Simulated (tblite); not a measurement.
# C9H14P: the cost of one run

Programs: tblite 0.8.0 and PySCF 2.14.0, with density-fitted response routines of our own. Each step states its level of theory. These are calculated values for one molecule in the gas phase, unless marked as measured. Atoms are numbered from 0 throughout.

### 1 Starting geometry

24 atoms, charge 1, multiplicity 1; geometry from: force field or distance geometry start.

Bonds of the start (Å): C0–C1 1.21, C1–P2 1.77, P2–C3 1.79, C3–C4 1.33, P2–C5 1.82, C5–C6 1.54, P2–C7 1.80, C7–C8 1.50, C8–C9 1.51, C9–C7 1.54, C0–H10 1.06, C3–H11 1.09, C4–H12 1.08, C4–H13 1.11, C5–H14 1.10, C5–H15 1.10, C6–H16 1.10, C6–H17 1.09, C6–H18 1.11, C7–H19 1.10, C8–H20 1.11, C8–H21 1.10, C9–H22 1.11, C9–H23 1.11.

### 2 Optimising the geometry with GFN2-xTB

Job settings and geometry (Å):

```
{"job": {"kind": "relax", "xc": "GFN2-xTB", "basis": "xTB"}, "charge": 1, "multiplicity": 1}
C      2.492900     2.078200     0.314700
C      1.607200     1.248500     0.299000
P      0.348600     0.008500     0.331700
C      1.053000    -1.627200     0.526200
C      1.991300    -1.961200    -0.358800
C     -0.866900     0.394800     1.632400
C     -0.932400     1.931100     1.649900
C     -0.500800     0.082000    -1.252300
C     -0.655800    -1.131000    -2.123900
C     -1.808700    -0.733000    -1.233100
H      3.254600     2.811700     0.333900
H      0.751500    -2.308500     1.316200
H      2.497500    -2.914100    -0.349100
H      2.270200    -1.237200    -1.152500
H     -1.874800     0.066100     1.323200
H     -0.524700     0.020700     2.612800
H      0.071300     2.329500     1.850200
H     -1.626300     2.292400     2.409400
H     -1.317900     2.266300     0.668500
H     -0.625700     1.069100    -1.732300
H     -0.863300    -1.003500    -3.206600
H     -0.125900    -2.062100    -1.869400
H     -1.927000    -1.388400    -0.345700
H     -2.699600    -0.212600    -1.636800
```

The run is started by

```
$ OMP_NUM_THREADS=1 python probes_run.py task.json out
```

This one command runs all jobs of the session in turn.

**Question.** How long does this first job take on 1 thread of Arm Neoverse V2, shared host?

About 1.3 s.
